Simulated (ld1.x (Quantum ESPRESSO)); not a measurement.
# Pseudopotential generation for Tb: TM, LDA (PW92), part 2 of 2

Aim: build the potential from the settings below, then test how well it stands in for the atom: other configurations, scattering, ghost states and the plane-wave cutoff that it needs.

ld1.x (Quantum ESPRESSO) 7.5; LDA (PW92), scalar-relativistic. The steps go on from the part before.

## 3. Transferability test

Input file Tb.test.in:

```
 &input
   title='Tb', zed=65., rel=1, dft='PW', iswitch=2,
   config='[Xe] 4f8 5d0 6s0 6p0'
 /
 &test
   file_pseudo='Tb.UPF', nconf=10,
   configts(1)='4d10 4f8 5s2 5p6 5d0 6s0 6p0',
   configts(2)='4d10 4f9 5s2 5p6 5d0 6s2 6p0',
   configts(3)='4d10 4f9 5s2 5p6 5d0 6s1 6p0',
   configts(4)='4d10 4f9 5s2 5p6 5d0 6s0 6p0',
   configts(5)='4d10 4f9 5s2 5p6 5d1 6s1 6p0',
   configts(6)='4d10 4f7 5s2 5p6 5d0 6s0 6p0',
   configts(7)='4d10 4f9 5s2 5p6 5d0.5 6s1.5 6p0',
   configts(8)='4d10 4f9 5s1 5p6 5d0 6s2 6p0',
   configts(9)='4d10 4f8 5s2 5p6 5d0 6s0 6p0', lsdts(9)=1,
   configts(10)='4d10 4f9 5s2 5p6 5d0 6s2 6p0', lsdts(10)=1
 /
```

Started as:

```console
$ ld1.x < Tb.test.in > Tb.test.out
```

Tb.test.out, the pseudopotential blocks, each with the warnings that came before it:

```text
     Warning: n=2, l=0 expected 1 nodes, found 2
     ---------------------- Testing the pseudopotential ----------------------

     Tb
     scalar relativistic calculation

     atomic number is 65.00   valence charge is 29.00
     dft =PW   lsd =0 sic =0 latt =0  beta=0.20 tr2=1.0E-14
     mesh =1263 r(mesh) =  99.54529 xmin = -7.00 dx = 0.01250

     n l     nl             e AE (Ry)        e PS (Ry)    De AE-PS (Ry)
     3 2     4D   1(10.00)      -13.16975      -13.17008        0.00033
     4 3     4F   1( 8.00)       -2.54044       -2.54042       -0.00001
     1 0     5S   1( 2.00)       -5.64153       -5.64156        0.00003
     2 1     5P   1( 6.00)       -3.89400       -3.89400       -0.00000
     4 2     5D   1( 0.00)       -1.83610       -1.49700       -0.33910  !
     2 0     6S   1( 0.00)       -1.67608       -1.67608        0.00000
     3 1     6P   1( 0.00)       -1.25907       -1.20204       -0.05703  !

     eps = 9.1E-16  iter = 10

     Etot =  -23399.217683 Ry,  -11699.608842 Ha, -318362.575114 eV
     Etotps =  -987.199163 Ry,    -493.599581 Ha,  -13431.528860 eV

     Ekin =     574.823518 Ry,     287.411759 Ha,    7820.872391 eV
     Encl =   -1478.570838 Ry,    -739.285419 Ha,  -20116.981088 eV
     Ehrt =     665.866546 Ry,     332.933273 Ha,    9059.575884 eV
     Ecxc =    -221.630545 Ry,    -110.815272 Ha,   -3015.437182 eV
     (Ecc =    -146.348365 Ry,     -73.174182 Ha,   -1991.170941 eV)
     Epseu=    -527.687844 Ry,    -263.843922 Ha,   -7179.558865 eV

     ---------------------- End of pseudopotential test ----------------------

     BEWARE! Errors in PS-KS equations
     Warning: n=1, l=0 expected 0 nodes, found 1
     Warning: n=2, l=1 expected 0 nodes, found 1
     Warning: n=3, l=1 expected 1 nodes, found 5
     ---------------------- Testing the pseudopotential ----------------------

     Tb
     [...]
     n l     nl             e AE (Ry)        e PS (Ry)    De AE-PS (Ry)
     3 2     4D   1(10.00)      -10.78807       -2.11660       -8.67148  !
     4 3     4F   1( 9.00)       -0.23803       -0.00000       -0.23803  !
     1 0     5S   1( 2.00)       -3.50048       -0.00000       -3.50048  !
     2 1     5P   1( 6.00)       -1.83372       -0.00000       -1.83372  !
     4 2     5D   1( 0.00)       -0.10747       -0.10747        0.00000
     2 0     6S   1( 2.00)       -0.28310       -0.04692       -0.23618  !
     3 1     6P   1( 0.00)       -0.08967       -0.08967        0.00000

     eps = 1.6E-15  iter = 78

     Etot =  -23402.431423 Ry,  -11701.215712 Ha, -318406.300275 eV
     Etotps =  -167.608204 Ry,     -83.804102 Ha,   -2280.425782 eV
     dEtot_ae =      -3.213740 Ry
     dEtot_ps =     819.590959 Ry,   Delta E=    -822.804699 Ry

     [...]
     ---------------------- End of pseudopotential test ----------------------

     BEWARE! Errors in PS-KS equations
     ---------------------- Testing the pseudopotential ----------------------

     Tb
     [...]
     n l     nl             e AE (Ry)        e PS (Ry)    De AE-PS (Ry)
     3 2     4D   1(10.00)      -11.26010       -0.30535      -10.95475  !
     4 3     4F   1( 9.00)       -0.71087       -0.00697       -0.70390  !
     1 0     5S   1( 2.00)       -3.97820       -0.61725       -3.36094  !
     2 1     5P   1( 6.00)       -2.30971       -0.22041       -2.08930  !
     4 2     5D   1( 0.00)       -0.53031       -0.53031        0.00000
     2 0     6S   1( 1.00)       -0.66182       -0.01787       -0.64395  !
     3 1     6P   1( 0.00)       -0.40709       -0.40709        0.00000

     eps = 6.6E-15  iter = 49

     Etot =  -23401.963134 Ry,  -11700.981567 Ha, -318399.928875 eV
     Etotps =  -152.039408 Ry,     -76.019704 Ha,   -2068.601525 eV
     dEtot_ae =      -2.745451 Ry
     dEtot_ps =     835.159755 Ry,   Delta E=    -837.905206 Ry

     [...]
     ---------------------- End of pseudopotential test ----------------------

     ---------------------- Testing the pseudopotential ----------------------

     Tb
     [...]
     n l     nl             e AE (Ry)        e PS (Ry)    De AE-PS (Ry)
     3 2     4D   1(10.00)      -11.80755      -11.73559       -0.07196  !
     4 3     4F   1( 9.00)       -1.25888       -1.21628       -0.04260  !
     1 0     5S   1( 2.00)       -4.53293       -4.52140       -0.01153  !
     2 1     5P   1( 6.00)       -2.85997       -2.84102       -0.01894  !
     4 2     5D   1( 0.00)       -1.01132       -0.80167       -0.20965  !
     2 0     6S   1( 0.00)       -1.05372       -1.05372        0.00000
     3 1     6P   1( 0.00)       -0.72856       -0.70579       -0.02277  !

     eps = 8.5E-16  iter = 12

     Etot =  -23401.101271 Ry,  -11700.550635 Ha, -318388.202628 eV
     Etotps =  -989.055063 Ry,    -494.527531 Ha,  -13456.779666 eV
     dEtot_ae =      -1.883588 Ry
     dEtot_ps =      -1.855900 Ry,   Delta E=      -0.027688 Ry

     [...]
     ---------------------- End of pseudopotential test ----------------------

     BEWARE! Errors in PS-KS equations
     ---------------------- Testing the pseudopotential ----------------------

     Tb
     [...]
     n l     nl             e AE (Ry)        e PS (Ry)    De AE-PS (Ry)
     3 2     4D   1(10.00)      -10.72794       -0.95127       -9.77667  !
     4 3     4F   1( 9.00)       -0.17641       -0.00000       -0.17640  !
     1 0     5S   1( 2.00)       -3.43274       -0.00145       -3.43129  !
     2 1     5P   1( 6.00)       -1.77029       -0.00005       -1.77024  !
     4 2     5D   1( 1.00)       -0.07837       -0.00000       -0.07837  !
     2 0     6S   1( 1.00)       -0.26570       -0.00215       -0.26355  !
     3 1     6P   1( 0.00)       -0.08605       -0.08605        0.00000

     eps = 9.2E-15  iter = 60

     Etot =  -23402.249196 Ry,  -11701.124598 Ha, -318403.820946 eV
     Etotps =  -155.866467 Ry,     -77.933234 Ha,   -2120.671320 eV
     dEtot_ae =      -3.031513 Ry
     dEtot_ps =     831.332696 Ry,   Delta E=    -834.364208 Ry

     [...]
     ---------------------- End of pseudopotential test ----------------------

     ---------------------- Testing the pseudopotential ----------------------

     Tb
     [...]
     n l     nl             e AE (Ry)        e PS (Ry)    De AE-PS (Ry)
     3 2     4D   1(10.00)      -14.73814      -14.85343        0.11529  !
     4 3     4F   1( 7.00)       -4.02081       -4.09567        0.07486  !
     1 0     5S   1( 2.00)       -6.86779       -6.89378        0.02600  !
     2 1     5P   1( 6.00)       -5.03543       -5.07099        0.03556  !
     4 2     5D   1( 0.00)       -2.77817       -2.30164       -0.47653  !
     2 0     6S   1( 0.00)       -2.37833       -2.37833        0.00000
     3 1     6P   1( 0.00)       -1.87649       -1.76960       -0.10689  !

     eps = 7.9E-15  iter =  9

     Etot =  -23395.948714 Ry,  -11697.974357 Ha, -318318.098517 eV
     Etotps =  -983.897713 Ry,    -491.948856 Ha,  -13386.610346 eV
     dEtot_ae =       3.268970 Ry
     dEtot_ps =       3.301450 Ry,   Delta E=      -0.032480 Ry

     [...]
     ---------------------- End of pseudopotential test ----------------------

     BEWARE! Errors in PS-KS equations
     ---------------------- Testing the pseudopotential ----------------------

     Tb
     [...]
     n l     nl             e AE (Ry)        e PS (Ry)    De AE-PS (Ry)
     3 2     4D   1(10.00)      -10.75240       -4.95091       -5.80149  !
     4 3     4F   1( 9.00)       -0.20159       -0.00000       -0.20159  !
     1 0     5S   1( 2.00)       -3.46078       -0.04405       -3.41672  !
     2 1     5P   1( 6.00)       -1.79642       -0.02097       -1.77545  !
     4 2     5D   1( 0.50)       -0.08920       -0.00000       -0.08920  !
     2 0     6S   1( 1.50)       -0.27198       -0.00929       -0.26268  !
     3 1     6P   1( 0.00)       -0.08616       -0.08616        0.00000

     eps = 1.2E-15  iter = 78

     Etot =  -23402.341755 Ry,  -11701.170877 Ha, -318405.080272 eV
     Etotps =  -196.085358 Ry,     -98.042679 Ha,   -2667.877202 eV
     dEtot_ae =      -3.124071 Ry
     dEtot_ps =     791.113805 Ry,   Delta E=    -794.237877 Ry

     [...]
     ---------------------- End of pseudopotential test ----------------------

     BEWARE! Errors in PS-KS equations
     ---------------------- Testing the pseudopotential ----------------------

     Tb
     [...]
     n l     nl             e AE (Ry)        e PS (Ry)    De AE-PS (Ry)
     3 2     4D   1(10.00)      -11.70696      -12.84616        1.13919  !
     4 3     4F   1( 9.00)       -1.13962       -2.31056        1.17094  !
     1 0     5S   1( 1.00)       -4.38078       -5.58301        1.20223  !
     2 1     5P   1( 6.00)       -2.66768       -3.85144        1.18376  !
     4 2     5D   1( 0.00)       -0.73939       -0.67644       -0.06296  !
     2 0     6S   1( 2.00)       -0.77453       -0.77453        0.00000
     3 1     6P   1( 0.00)       -0.47848       -0.60948        0.13100  !

     eps = 2.1E-15  iter = 38

     Etot =  -23398.505342 Ry,  -11699.252671 Ha, -318352.883223 eV
     Etotps =  -985.558744 Ry,    -492.779372 Ha,  -13409.209829 eV
     dEtot_ae =       0.712341 Ry
     dEtot_ps =       1.640419 Ry,   Delta E=      -0.928078 Ry

     [...]
     ---------------------- End of pseudopotential test ----------------------

     BEWARE! Errors in PS-KS equations
     ---------------------- Testing the pseudopotential ----------------------

     Tb
     [...]
     n l     nl             e AE (Ry)        e PS (Ry)    De AE-PS (Ry)
     3 2     4D   1( 5.00)      -13.30762      -13.31656        0.00895  !
     4 3     4F   1( 7.00)       -2.66642       -2.67647        0.01005  !
     1 0     5S   1( 1.00)       -5.71735       -5.72049        0.00314
     2 1     5P   1( 3.00)       -3.95164       -3.95849        0.00685  !
     4 2     5D   1( 0.00)       -1.86296       -1.50966       -0.35330  !
     2 0     6S   1( 0.00)       -1.68747       -1.68747        0.00000
     3 1     6P   1( 0.00)       -1.26734       -1.20722       -0.06012  !
     3 2     4D   2( 5.00)      -12.93408      -12.91514       -0.01894  !
     4 3     4F   2( 1.00)       -2.33628       -2.31917       -0.01710  !
     1 0     5S   2( 1.00)       -5.53161       -5.52496       -0.00665  !
     2 1     5P   2( 3.00)       -3.81242       -3.79998       -0.01243  !
     4 2     5D   2( 0.00)       -1.79982       -1.48006       -0.31976  !
     2 0     6S   2( 0.00)       -1.65927       -1.65927        0.00000
     3 1     6P   2( 0.00)       -1.24651       -1.19390       -0.05261  !

     eps = 7.4E-15  iter = 17

     Etot =  -23399.713592 Ry,  -11699.856796 Ha, -318369.322305 eV
     Etotps =  -987.735133 Ry,    -493.867567 Ha,  -13438.821107 eV
     dEtot_ae =      -0.495909 Ry
     dEtot_ps =      -0.535970 Ry,   Delta E=       0.040061 Ry

     [...]
     ---------------------- End of pseudopotential test ----------------------

     BEWARE! Errors in PS-KS equations
     ---------------------- Testing the pseudopotential ----------------------

     Tb
     [...]
     n l     nl             e AE (Ry)        e PS (Ry)    De AE-PS (Ry)
     3 2     4D   1( 5.00)      -10.90099       -1.88098       -9.02001  !
     4 3     4F   1( 7.00)       -0.33795       -0.00005       -0.33790  !
     1 0     5S   1( 1.00)       -3.56509       -0.01552       -3.54957  !
     2 1     5P   1( 3.00)       -1.88238       -0.00094       -1.88144  !
     4 2     5D   1( 0.00)       -0.12046       -0.12046        0.00000
     2 0     6S   1( 1.00)       -0.28864       -0.00779       -0.28085  !
     3 1     6P   1( 0.00)       -0.09187       -0.09187        0.00000
     3 2     4D   2( 5.00)      -10.60557       -1.93601       -8.66956  !
     4 3     4F   2( 2.00)       -0.08686       -0.00006       -0.08680  !
     1 0     5S   2( 1.00)       -3.41241       -0.01347       -3.39894  !
     2 1     5P   2( 3.00)       -1.76987       -0.00078       -1.76909  !
     4 2     5D   2( 0.00)       -0.09368       -0.09368        0.00000
     2 0     6S   2( 1.00)       -0.27722       -0.00748       -0.26973  !
     3 1     6P   2( 0.00)       -0.08775       -0.08775        0.00000

     eps = 9.2E-15  iter = 73

     Etot =  -23402.746576 Ry,  -11701.373288 Ha, -318410.588144 eV
     Etotps =  -165.483201 Ry,     -82.741601 Ha,   -2251.513653 eV
     dEtot_ae =      -3.528893 Ry
     dEtot_ps =     821.715962 Ry,   Delta E=    -825.244854 Ry

     [...]
     ---------------------- End of pseudopotential test ----------------------
```

7 tests gave no usable energy difference (4d10 4f9 5s2 5p6 5d0 6s2 6p0; 4d10 4f9 5s2 5p6 5d0 6s1 6p0; 4d10 4f9 5s2 5p6 5d1 6s1 6p0; 4d10 4f9 5s2 5p6 5d0.5 6s1.5 6p0; others).

The tests as a table, with energies relative to 4d10 4f8 5s2 5p6 5d0 6s0 6p0.

| valence configuration | charge | ΔE all-electron (eV) | error AE − PS (meV) |
| --- | --- | --- | --- |
| 4d10 4f9 5s2 5p6 5d0 6s0 6p0 | +2 | -25.628 | -377 |
| 4d10 4f7 5s2 5p6 5d0 6s0 6p0 | +4 | 44.477 | -442 |

## 4. Logarithmic derivatives

Taken from the files of the generation run. The phase is arctan(r·u′/u) with u = r·R, unwrapped, with energies in Ry. A pole is an energy at which the radial function vanishes at the test radius. The pseudo phase is shifted by a multiple of π to meet the all-electron one at the reference energy. Levels narrower than the energy grid can be missing from the poles. The last column is the largest difference on the grid between −1 and +1 Ry.

```tsv
channel	radius (bohr)	reference (Ry)	poles AE	poles PS	window around the reference with phases within 0.05 rad (Ry)	largest difference near zero (rad)
s	2.91	-5.64	-5.60, 0.59	-5.60, 1.11	below -2.4	0.079
p	2.91	-3.89	-3.77, 1.95	-3.77, 3.34	below -1.9	0.795
d	2.91	-13.17	-1.28, 4.30	-0.44	below -2.8	0.661
f	2.91	-2.54	-2.54, 1.59	-2.54, 2.04	below -0.8	0.298
```

Phases (rad) along the scan:

| E (Ry) | p AE | p PS | d AE | d PS |
| --- | --- | --- | --- | --- |
| -15.00 | 1.475 | 1.475 | 1.476 | 1.476 |
| -14.04 | 1.471 | 1.471 | 1.473 | 1.473 |
| -13.08 | 1.466 | 1.466 | 1.469 | 1.469 |
| -12.12 | 1.461 | 1.461 | 1.464 | 1.464 |
| -11.16 | 1.455 | 1.455 | 1.459 | 1.459 |
| -10.20 | 1.448 | 1.448 | 1.453 | 1.453 |
| -9.24 | 1.440 | 1.440 | 1.445 | 1.445 |
| -8.28 | 1.429 | 1.430 | 1.436 | 1.436 |
| -7.32 | 1.416 | 1.416 | 1.425 | 1.425 |
| -6.36 | 1.396 | 1.397 | 1.409 | 1.410 |
| -5.40 | 1.363 | 1.365 | 1.388 | 1.389 |
| -4.44 | 1.259 | 1.263 | 1.355 | 1.356 |
| -3.48 | -1.713 | -1.709 | 1.288 | 1.296 |
| -2.52 | -1.861 | -1.843 | 1.020 | 1.121 |
| -1.56 | -2.130 | -2.035 | -1.433 | -0.665 |
| -0.60 | -3.682 | -2.886 | -1.735 | -1.536 |
| 0.36 | -4.493 | -4.272 | -2.005 | -1.697 |
| 1.32 | -4.657 | -4.551 | -3.599 | -1.873 |
| 2.28 | -4.737 | -4.651 | -4.475 | -2.671 |
| 3.24 | -4.805 | -4.707 | -4.632 | -4.318 |
| 4.20 | -4.899 | -4.750 | -4.706 | -4.567 |

## 5. Cutoff and ghost test in a Bessel basis

A separate test, outside the generator: the pseudo-atom's Hamiltonian at the reference potential is diagonalised in spherical Bessel functions j_l(qr) that vanish at 20 bohr, with q² up to the cutoff.

All-electron valence levels (Ry): 5s -5.6415, 6s -1.6761, 5p -3.8940, 6p -1.2591, 4d -13.1698, 5d -1.8361, 4f -2.5404. The lowest levels of each channel (Ry) by cutoff; the last column sums, over occupied levels, occupation times the distance from the level at 400 Ry. A positive value at high cutoff is not a bound level.

| cutoff (Ry) | s #1 | s #2 | s #3 | p #1 | p #2 | d #1 | d #2 | f #1 | Σ f·Δε (mRy) |
| --- | --- | --- | --- | --- | --- | --- | --- | --- | --- |
| 8 | -13.0111 | -4.1705 | -1.2459 | -3.6811 | -1.1845 | -1.7761 | -0.7384 | -0.6792 | 133044.4 |
| 25 | -39.0930 | -5.5932 | -1.6040 | -3.8938 | -1.2007 | -2.5042 | -0.9302 | -0.6949 | 121516.4 |
| 50 | -41.8809 | -5.6273 | -1.6155 | -3.8939 | -1.2020 | -5.9902 | -1.3270 | -0.6987 | 86556.8 |
| 100 | -43.5749 | -5.6406 | -1.6192 | -3.8939 | -1.2020 | -11.7602 | -1.4794 | -0.7691 | 28267.6 |
| 180 | -43.7333 | -5.6415 | -1.6194 | -3.8939 | -1.2020 | -13.1293 | -1.4966 | -2.3862 | 1637.0 |
| 300 | -43.7369 | -5.6415 | -1.6194 | -3.8939 | -1.2020 | -13.1698 | -1.4970 | -2.5399 | 2.4 |
| 400 | -43.7370 | -5.6415 | -1.6194 | -3.8939 | -1.2020 | -13.1699 | -1.4970 | -2.5401 | 0.0 |

The sum stays within 10 mRy from 300 Ry and within 1 mRy only somewhere over 300 Ry. The sum leaves out empty levels, which can need more. Ghost test: ghost state, bound below the all-electron valence or empty levels of the same l: s at -595.1 eV.

## 6. Results

The summary covers parts 1 to 2.

```
                                                quantity                                                          value
               cutoffs for 10 and 1 mRy, occupied levels                                         300 Ry and over 300 Ry
                                            bound ghosts                                                s at -595.07 eV
                            largest test error (AE − PS)  -442 meV, for 4d10 4f7 5s2 5p6 5d0 6s0 6p0 (7 tests unsolved)
largest phase difference near zero energy, channels read                                                      0.795 rad
```

A bound ghost (s) makes it unfit for use: electrons can fall into a state that the atom doesn't have. The worst unpolarised test, 4d10 4f7 5s2 5p6 5d0 6s0 6p0, is off by 442 meV on 44.5 eV; by total energies transferability rates as poor. Of the tests 7 gave no usable energy difference, which is a warning in itself. It counts as very hard, with 300 Ry needed at the looser tolerance. The tighter tolerance needs over 300 Ry, and converged work needs a cutoff nearer that. Of the channels read, p scatters worst near zero energy, by up to 0.80 rad. All of this concerns the isolated atom, not yet a solid.

Time and hardware: the run behind this took 8.2 s of wall time on one thread of Arm Neoverse V1. The machine was shared with other jobs, which can slow a run.
